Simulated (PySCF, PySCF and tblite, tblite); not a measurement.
# C₆H₈F₆: telling isomers apart by computed NMR

Can the signals of one isomer of C₆H₈F₆ be assigned among several candidates?

Computed with tblite 0.8.0 (tight binding) and PySCF 2.14.0 (DFT, with response routines of our own); each step states its level. Atoms count from 0 throughout.

## (1) The starting structure

20 atoms, charge 0, multiplicity 1; geometry from: MMFF94s geometry. This is the first candidate.

Bonds of the start (Å): C0–C1 1.53, C0–H12 1.10, C0–H13 1.09, C0–H14 1.11, C1–C2 1.58, C1–C8 1.53, C1–H15 1.08, C2–C3 1.53, C2–C4 1.52, C2–H16 1.09, C3–H17 1.08, C3–H18 1.10, C3–H19 1.11, C4–F5 1.35, C4–F6 1.35, C4–F7 1.36, C8–F10 1.36, C8–F11 1.35, C8–F9 1.35.

## (2) GFN2-xTB relaxation, isomer A, conformer 1

The job: settings as JSON, then the geometry in Å.

```
{"job": {"xc": "GFN2-xTB", "basis": "xTB", "kind": "relax"}, "charge": 0, "multiplicity": 1}
C     -1.685100    -0.742700    -0.680200
C     -0.728500     0.290200    -0.085300
C      0.731900    -0.289700     0.075400
C      1.692000     0.746900     0.667200
C      1.295500    -0.770200    -1.251400
F      2.568100    -1.190200    -1.119300
F      0.600000    -1.806500    -1.762300
F      1.294300     0.223400    -2.175200
C     -1.292600     0.764900     1.256400
F     -0.604400     1.808000     1.759500
F     -2.577100     1.187400     1.111500
F     -1.292800    -0.222300     2.177600
H     -1.661600    -1.688800    -0.126600
H     -1.464200    -0.929700    -1.735300
H     -2.729700    -0.367200    -0.648300
H     -0.694100     1.150800    -0.739700
H      0.691600    -1.146800     0.751700
H      1.654300     1.684200     0.133100
H      2.724900     0.378600     0.652800
H      1.472600     0.930100     1.735300
```

Started as:

```sh
OMP_NUM_THREADS=1 python ens_run.py task.json out
```

This one command runs the whole study; its stages follow in the order run.

Output:

```text
step      E/eV     max force
  0   -1234.26653    1.053
  1   -1234.33357    0.376
  2   -1234.35191    0.274
  3   -1234.35788    0.131
  4   -1234.36002    0.105
  5   -1234.36223    0.111
  6   -1234.36473    0.126
  7   -1234.36664    0.098
  8   -1234.36775    0.076
  9   -1234.36849    0.051
 10   -1234.36922    0.063
 11   -1234.36999    0.067
 12   -1234.37067    0.056
 13   -1234.37123    0.058
 14   -1234.37167    0.049
 15   -1234.37201    0.042
 16   -1234.37226    0.046
 17   -1234.37252    0.042
 18   -1234.37283    0.043
 19   -1234.37324    0.047
 20   -1234.37375    0.063
 21   -1234.37450    0.084
 22   -1234.37576    0.100
 23   -1234.37784    0.113
 24   -1234.38022    0.125
 25   -1234.38180    0.069
 26   -1234.38255    0.065
 27   -1234.38308    0.060
 28   -1234.38355    0.058
 29   -1234.38394    0.043
 30   -1234.38419    0.040
 31   -1234.38419    0.040
 32   -1234.38428    0.028
 33   -1234.38444    0.018
 34   -1234.38449    0.016
 35   -1234.38456    0.017
 36   -1234.38462    0.021
 37   -1234.38471    0.026
 38   -1234.38479    0.021
 39   -1234.38484    0.015
 40   -1234.38487    0.012
 41   -1234.38489    0.010
 42   -1234.38491    0.010
 43   -1234.38492    0.009
 44   -1234.38494    0.010
 45   -1234.38495    0.009
 46   -1234.38497    0.011
 47   -1234.38499    0.010
 48   -1234.38502    0.013
 49   -1234.38504    0.015
 50   -1234.38508    0.015
 51   -1234.38512    0.013
 52   -1234.38516    0.015
 53   -1234.38520    0.013
 54   -1234.38523    0.012
 55   -1234.38526    0.011
 56   -1234.38528    0.009
 57   -1234.38530    0.009
 58   -1234.38531    0.007
 59   -1234.38532    0.009
 60   -1234.38533    0.008
 61   -1234.38534    0.006
 62   -1234.38535    0.006
 63   -1234.38535    0.005
 64   -1234.38536    0.007
 65   -1234.38536    0.006
 66   -1234.38537    0.005
 67   -1234.38537    0.004
```

The energy fell by 0.119 eV, and the atoms moved 0.12 Å (root mean square).

GFN2-xTB relaxation, isomer A, conformer 2:

The job: settings as JSON, then the geometry in Å.

```
{"job": {"xc": "GFN2-xTB", "basis": "xTB", "kind": "relax"}, "charge": 0, "multiplicity": 1}
C      1.581000     0.028500     1.260900
C      0.554900     0.649000     0.277000
C     -0.805300    -0.087800     0.364000
C     -0.737600    -1.596700     0.166200
C     -1.850000     0.489100    -0.595200
F     -1.589500     0.164700    -1.884200
F     -3.080200     0.019100    -0.314400
F     -1.894600     1.840200    -0.498200
C      1.177900     0.738700    -1.106400
F      1.351800    -0.474900    -1.654100
F      0.400800     1.470800    -1.938300
F      2.375600     1.348500    -1.052000
H      2.448800     0.676600     1.365500
H      1.923000    -0.951600     0.922100
H      1.135200    -0.068600     2.263300
H      0.383900     1.677000     0.636000
H     -1.200800     0.089600     1.378100
H     -0.105700    -2.077000     0.935100
H     -0.348000    -1.872100    -0.804700
H     -1.726400    -2.052400     0.276300
```

Output:

```text
step      E/eV     max force
  0   -1234.18433    1.179
  1   -1234.24583    0.452
  2   -1234.27171    0.282
  3   -1234.27817    0.140
  4   -1234.28115    0.148
  5   -1234.28362    0.167
  6   -1234.28694    0.154
  7   -1234.28990    0.122
  8   -1234.29241    0.116
  9   -1234.29432    0.081
 10   -1234.29575    0.073
 11   -1234.29677    0.061
 12   -1234.29759    0.060
 13   -1234.29838    0.064
 14   -1234.29912    0.063
 15   -1234.29964    0.052
 16   -1234.29997    0.049
 17   -1234.30023    0.040
 18   -1234.30023    0.040
 19   -1234.30035    0.035
 20   -1234.30053    0.022
 21   -1234.30059    0.021
 22   -1234.30073    0.031
 23   -1234.30085    0.036
 24   -1234.30100    0.032
 25   -1234.30116    0.028
 26   -1234.30135    0.028
 27   -1234.30157    0.034
 28   -1234.30179    0.039
 29   -1234.30197    0.032
 30   -1234.30212    0.024
 31   -1234.30225    0.025
 32   -1234.30239    0.027
 33   -1234.30252    0.025
 34   -1234.30263    0.031
 35   -1234.30274    0.033
 36   -1234.30284    0.029
 37   -1234.30293    0.022
 38   -1234.30302    0.026
 39   -1234.30315    0.030
 40   -1234.30333    0.037
 41   -1234.30354    0.034
 42   -1234.30371    0.034
 43   -1234.30384    0.029
 44   -1234.30396    0.027
 45   -1234.30411    0.035
 46   -1234.30428    0.030
 47   -1234.30439    0.023
 48   -1234.30447    0.021
 49   -1234.30454    0.020
 50   -1234.30463    0.022
 51   -1234.30478    0.029
 52   -1234.30500    0.042
 53   -1234.30534    0.057
 54   -1234.30583    0.060
 55   -1234.30650    0.066
 56   -1234.30723    0.062
 57   -1234.30788    0.047
 58   -1234.30835    0.040
 59   -1234.30869    0.038
 60   -1234.30887    0.048
 61   -1234.30888    0.063
 62   -1234.30921    0.028
 63   -1234.30936    0.024
 64   -1234.30991    0.035
 65   -1234.31013    0.040
 66   -1234.31045    0.041
 67   -1234.31071    0.043
 68   -1234.31104    0.048
 69   -1234.31141    0.042
 70   -1234.31178    0.055
 71   -1234.31207    0.038
 72   -1234.31228    0.053
 73   -1234.31248    0.032
 74   -1234.31268    0.038
 75   -1234.31287    0.039
 76   -1234.31317    0.040
 77   -1234.31346    0.045
 78   -1234.31363    0.033
 79   -1234.31386    0.049
 80   -1234.31403    0.033
 81   -1234.31445    0.032
 82   -1234.31464    0.032
 83   -1234.31493    0.034
 84   -1234.31507    0.033
 85   -1234.31518    0.028
 86   -1234.31534    0.032
 87   -1234.31562    0.031
 88   -1234.31603    0.043
 89   -1234.31653    0.054
 90   -1234.31710    0.052
 91   -1234.31769    0.054
 92   -1234.31831    0.044
 93   -1234.31871    0.050
 94   -1234.31903    0.037
 95   -1234.31933    0.036
 96   -1234.31976    0.032
 97   -1234.31994    0.026
 98   -1234.32008    0.024
 99   -1234.32019    0.023
100   -1234.32035    0.024
101   -1234.32049    0.024
102   -1234.32060    0.026
103   -1234.32072    0.028
104   -1234.32087    0.026
105   -1234.32112    0.032
106   -1234.32141    0.034
107   -1234.32175    0.039
108   -1234.32213    0.044
109   -1234.32256    0.056
110   -1234.32278    0.053
111   -1234.32323    0.066
112   -1234.32354    0.104
113   -1234.32404    0.076
114   -1234.32469    0.055
115   -1234.32501    0.057
116   -1234.32561    0.062
117   -1234.32592    0.053
118   -1234.32634    0.049
119   -1234.32676    0.044
120   -1234.32712    0.034
121   -1234.32743    0.036
122   -1234.32775    0.043
123   -1234.32806    0.044
124   -1234.32832    0.044
125   -1234.32861    0.038
126   -1234.32902    0.044
127   -1234.32950    0.041
128   -1234.32995    0.054
129   -1234.33030    0.041
130   -1234.33058    0.060
131   -1234.33097    0.047
132   -1234.33151    0.043
133   -1234.33189    0.041
134   -1234.33217    0.031
135   -1234.33240    0.035
136   -1234.33255    0.034
137   -1234.33264    0.032
138   -1234.33277    0.024
139   -1234.33288    0.027
140   -1234.33297    0.028
141   -1234.33304    0.020
142   -1234.33311    0.018
143   -1234.33319    0.016
144   -1234.33325    0.017
145   -1234.33329    0.016
146   -1234.33332    0.013
147   -1234.33334    0.011
148   -1234.33337    0.011
149   -1234.33339    0.007
150   -1234.33341    0.008
151   -1234.33342    0.008
152   -1234.33343    0.008
153   -1234.33345    0.010
154   -1234.33346    0.009
155   -1234.33348    0.009
156   -1234.33349    0.008
157   -1234.33351    0.009
158   -1234.33352    0.010
159   -1234.33354    0.007
160   -1234.33355    0.006
161   -1234.33356    0.006
162   -1234.33357    0.008
163   -1234.33358    0.008
164   -1234.33358    0.004
165   -1234.33358    0.003
```

Gain 0.149 eV; displacement 0.58 Å root mean square.

## (3) Shieldings, isomer A, conformer 1: PBE0/pcSseg-1

The job: settings as JSON, then the geometry in Å.

```
{"job": {"xc": "PBE0", "basis": "pcSseg-1", "kind": "nmr", "pop": true}, "charge": 0, "multiplicity": 1}
C     -1.689790    -0.702767    -0.714935
C     -0.707421     0.295844    -0.097112
C      0.707189    -0.295003     0.097735
C      1.689965     0.703817     0.714285
C      1.268029    -0.763852    -1.248308
F      2.582751    -1.011467    -1.190668
F      0.709823    -1.904037    -1.683229
F      1.094157     0.142676    -2.221224
C     -1.269246     0.764746     1.248565
F     -0.711567     1.905321     1.683297
F     -2.584010     1.012145     1.189864
F     -1.096063    -0.141516     2.221848
H     -1.705796    -1.628046    -0.142867
H     -1.414244    -0.929488    -1.739585
H     -2.693078    -0.284468    -0.726875
H     -0.641854     1.188929    -0.728965
H      0.641777    -1.187867     0.729839
H      1.705404     1.628557     0.141533
H      2.693283     0.285728     0.724745
H      1.415543     0.931425     1.739020
```

Output:

```text
coarse grid: 17992 points
cycle   1  E = -831.2839463513  dE =  1.839e+00  |g| = 1.218e+00  |ddm| = 3.847e+00
cycle   2  E = -831.0557217703  dE =  2.282e-01  |g| = 1.774e+00  |ddm| = 1.504e+00
cycle   3  E = -831.5335494966  dE = -4.778e-01  |g| = 9.146e-02  |ddm| = 9.244e-01
cycle   4  E = -831.5348560347  dE = -1.307e-03  |g| = 5.052e-02  |ddm| = 1.069e-01
cycle   5  E = -831.5354292007  dE = -5.732e-04  |g| = 5.439e-03  |ddm| = 4.410e-02
cycle   6  E = -831.5354338356  dE = -4.635e-06  |g| = 2.424e-03  |ddm| = 6.146e-03
final grid: 179848 points
cycle   7  E = -831.6450610253  dE = -1.069e-04  |g| = 1.003e-02  |ddm| = 5.013e-02
cycle   8  E = -831.6450469913  dE =  1.403e-05  |g| = 1.355e-02  |ddm| = 1.849e-02
cycle   9  E = -831.6450834916  dE = -3.650e-05  |g| = 1.179e-03  |ddm| = 1.015e-02
cycle  10  E = -831.6450837015  dE = -2.099e-07  |g| = 3.230e-04  |ddm| = 9.731e-04
cycle  11  E = -831.6450837187  dE = -1.723e-08  |g| = 8.614e-05  |ddm| = 2.407e-04
cycle  12  E = -831.6450837201  dE = -1.329e-09  |g| = 2.268e-05  |ddm| = 7.068e-05
cycle  13  E = -831.6450837201  dE = -7.276e-11  |g| = 7.023e-06  |ddm| = 1.718e-05
converged SCF energy = -831.6450837201

GIAO shielding tensors (ppm)
atom      isotropic    diamagn.    paramagn.     s11        s22        s33       span
  0 C      171.428     246.634     -75.206    160.264    168.350    185.669     25.405
  1 C      141.927     251.425    -109.498    131.917    139.661    154.202     22.285
  2 C      141.959     251.414    -109.455    131.947    139.711    154.219     22.273
  3 C      171.449     246.634     -75.185    160.297    168.348    185.703     25.406
  4 C       50.623     244.231    -193.608     43.545     50.211     58.111     14.566
  5 F      253.907     471.738    -217.831    170.102    257.372    334.247    164.145
  6 F      242.474     474.857    -232.383    157.199    245.712    324.512    167.313
  7 F      270.404     476.082    -205.678    185.263    281.445    344.504    159.241
  8 C       50.613     244.226    -193.613     43.537     50.208     58.094     14.556
  9 F      242.492     474.852    -232.360    157.185    245.657    324.634    167.450
 10 F      253.865     471.736    -217.871    170.055    257.310    334.229    164.174
 11 F      270.406     476.076    -205.671    185.260    281.467    344.489    159.230
 12 H       30.649      30.216       0.433     27.657     27.885     36.406      8.750
 13 H       30.045      30.158      -0.113     24.172     30.507     35.457     11.285
 14 H       30.034      29.287       0.747     24.066     29.033     37.002     12.936
 15 H       29.414      32.831      -3.417     27.090     28.907     32.244      5.154
 16 H       29.414      32.826      -3.412     27.091     28.901     32.251      5.160
 17 H       30.653      30.221       0.432     27.663     27.889     36.407      8.744
 18 H       30.035      29.288       0.747     24.065     29.037     37.003     12.939
 19 H       30.048      30.153      -0.105     24.178     30.498     35.468     11.291
```

It took 71 s on 1 thread of Arm Neoverse V2, shared host; peak memory 1.3 GiB.

Key values: HOMO -10.13 eV, LUMO 1.53 eV; dipole 0.00 D.

Orbitals, density, ELF and potential are computed afterwards from the orbital file.

Frontier orbitals at PBE0/pcSseg-1, with the share of their density that lies nearest to each atom:

```
orbital  energy (eV)                                                                 lies on
   HOMO       -10.13  C1, C2 about 12 % each; H14, H18 about 8 % each; C4, C8 about 6 % each
   LUMO         1.53                      H15, H16 about 14 % each; 4 H atoms about 7 % each
```

ELF in a plane through or near 6 of the atoms.

Ten even steps from '0' (0.00) to '9' (1.00):
```
0000000000000000000000000000
0000000000000000000000000000
0000000000000000000000000000
0000000024543001210000000000
0000000037887205751000000000
0000021007678308863221000000
0000267515875116755566300000
0000486672242004424788400000
0000483374786225765553000000
0000268722722685541000000000
0000011001625585662146410000
0000016896797424742478730000
0000199997265102321478730000
0000089996799401233124420000
0000026745999502321001100000
0000000004999203542000000000
0000000001687001221000000000
0000000000000000000000000000
0000000000000000000000000000
0000000000000000000000000000
```
The map spans 10.9 Å across and 9.8 Å up, centred on the molecule. Atoms in the plane (x, y in Å): C0 (1.4, 1.3), C2 (-0.7, -0.1), F5 (-2.8, 1.0), C8 (1.6, -1.2), H18 (-2.4, -1.3), H19 (-0.9, -2.2).

log10 of the density (e/Å³) in the same plane.

Values, 10 rows by 14 columns:
```
-4.0 -4.0 -4.0 -4.0 -4.0 -4.0 -4.0 -4.0 -4.0 -4.0 -4.0 -4.0 -4.0 -4.0
-4.0 -4.0 -4.0 -4.0 -2.9 -2.1 -2.3 -3.1 -2.9 -3.1 -3.7 -4.0 -4.0 -4.0
-4.0 -4.0 -3.5 -2.4 -1.1  0.2 -0.3 -1.4 -1.1 -1.5 -2.2 -3.0 -4.0 -4.0
-4.0 -3.0 -1.4 -0.3 -0.4  0.5 -0.1 -0.9 -0.1 -0.1 -0.9 -1.9 -3.4 -4.0
-4.0 -2.6 -0.8  1.2  0.4  0.2 -0.1 -0.5  0.0 -0.1 -0.9 -1.8 -3.4 -4.0
-4.0 -3.5 -1.9 -1.0 -0.9  0.0  1.6  0.0 -0.1 -0.6 -0.6 -0.9 -2.4 -4.0
-4.0 -3.7 -2.3 -0.6  0.3  0.5 -0.2 -1.1 -0.1  0.4  0.2 -0.3 -2.0 -4.0
-4.0 -4.0 -2.8 -1.5 -0.9 -0.1 -0.1 -1.1 -0.4 -0.7 -1.4 -1.7 -3.2 -4.0
-4.0 -4.0 -4.0 -3.0 -2.4 -1.7 -1.7 -2.0 -1.4 -1.6 -3.0 -4.0 -4.0 -4.0
-4.0 -4.0 -4.0 -4.0 -4.0 -3.6 -3.7 -4.0 -3.8 -4.0 -4.0 -4.0 -4.0 -4.0
```
The map spans 10.9 Å across and 9.8 Å up, centred on the molecule. Atoms in the plane (x, y in Å): C0 (1.4, 1.3), C2 (-0.7, -0.1), F5 (-2.8, 1.0), C8 (1.6, -1.2), H18 (-2.4, -1.3), H19 (-0.9, -2.2).

On the surface of density 0.002 e/bohr³ the electrostatic potential runs from -0.49 V near F10 to 1.09 V near H15.

## (4) Shieldings, isomer A, conformer 2: PBE0/pcSseg-1

The job: settings as JSON, then the geometry in Å.

```
{"job": {"xc": "PBE0", "basis": "pcSseg-1", "kind": "nmr", "pop": false}, "charge": 0, "multiplicity": 1}
C      1.462364     0.345667     1.410641
C      0.550060     0.620731     0.212666
C     -0.763970    -0.184673     0.322790
C     -0.727868    -1.580843    -0.297760
C     -1.949811     0.591509    -0.251192
F     -1.928876     0.733781    -1.576598
F     -3.107891    -0.015126     0.052091
F     -2.031742     1.831179     0.266257
C      1.353546     0.354386    -1.060735
F      1.943565    -0.850242    -1.072098
F      0.640857     0.439308    -2.187519
F      2.345383     1.253270    -1.174974
H      2.397049     0.891139     1.305656
H      1.688792    -0.715364     1.483843
H      0.977908     0.668250     2.327779
H      0.312966     1.690850     0.185454
H     -0.991898    -0.276409     1.391621
H      0.098596    -2.154686     0.111246
H     -0.619131    -1.528580    -1.378340
H     -1.655049    -2.103468    -0.073863
```

Output:

```text
coarse grid: 17992 points
cycle   1  E = -831.2818951970  dE =  1.843e+00  |g| = 1.224e+00  |ddm| = 3.841e+00
cycle   2  E = -831.0383707066  dE =  2.435e-01  |g| = 1.804e+00  |ddm| = 1.514e+00
cycle   3  E = -831.5339160488  dE = -4.955e-01  |g| = 8.440e-02  |ddm| = 9.351e-01
cycle   4  E = -831.5349414176  dE = -1.025e-03  |g| = 5.114e-02  |ddm| = 1.029e-01
cycle   5  E = -831.5355252797  dE = -5.839e-04  |g| = 6.869e-03  |ddm| = 4.582e-02
cycle   6  E = -831.5355340105  dE = -8.731e-06  |g| = 2.221e-03  |ddm| = 7.830e-03
final grid: 179848 points
cycle   7  E = -831.6449449262  dE = -8.935e-05  |g| = 9.536e-03  |ddm| = 4.031e-02
cycle   8  E = -831.6449319945  dE =  1.293e-05  |g| = 1.301e-02  |ddm| = 1.708e-02
cycle   9  E = -831.6449646999  dE = -3.271e-05  |g| = 1.039e-03  |ddm| = 9.438e-03
cycle  10  E = -831.6449648684  dE = -1.685e-07  |g| = 3.285e-04  |ddm| = 8.606e-04
cycle  11  E = -831.6449648868  dE = -1.843e-08  |g| = 8.468e-05  |ddm| = 2.387e-04
cycle  12  E = -831.6449648881  dE = -1.259e-09  |g| = 2.198e-05  |ddm| = 7.662e-05
cycle  13  E = -831.6449648882  dE = -6.457e-11  |g| = 6.909e-06  |ddm| = 1.817e-05
converged SCF energy = -831.6449648882

GIAO shielding tensors (ppm)
atom      isotropic    diamagn.    paramagn.     s11        s22        s33       span
  0 C      169.711     246.841     -77.130    150.303    170.452    188.377     38.074
  1 C      146.355     250.627    -104.272    132.573    144.605    161.886     29.313
  2 C      140.794     250.544    -109.750    125.151    137.358    159.873     34.722
  3 C      176.425     247.432     -71.007    168.353    176.049    184.872     16.519
  4 C       50.830     244.737    -193.906     45.579     49.098     57.815     12.236
  5 F      265.547     475.167    -209.621    187.209    275.690    333.741    146.532
  6 F      260.186     471.967    -211.781    170.312    262.493    347.752    177.441
  7 F      259.532     475.001    -215.468    169.819    259.200    349.578    179.760
  8 C       51.160     243.724    -192.564     46.076     49.861     57.545     11.469
  9 F      259.644     475.453    -215.809    175.425    276.290    327.216    151.792
 10 F      251.258     475.903    -224.645    168.148    258.225    327.403    159.255
 11 F      248.999     472.457    -223.458    160.669    239.627    346.701    186.033
 12 H       30.104      28.826       1.278     24.543     28.544     37.226     12.683
 13 H       30.280      30.333      -0.054     26.155     29.229     35.455      9.300
 14 H       30.746      30.019       0.726     25.781     28.563     37.893     12.112
 15 H       28.916      32.697      -3.780     24.977     29.338     32.435      7.458
 16 H       29.705      33.173      -3.469     25.852     29.712     33.550      7.698
 17 H       30.322      30.775      -0.454     25.308     29.520     36.136     10.828
 18 H       30.166      30.492      -0.326     26.280     29.592     34.625      8.344
 19 H       30.284      29.127       1.157     24.696     28.415     37.742     13.045
```

Run time: 58 s. Hardware: 1 thread of Arm Neoverse V2, shared host; peak memory 1.3 GiB.

In short: HOMO -10.18 eV, LUMO 1.14 eV; dipole 2.83 D.

(Continued in part 2 of 3.)
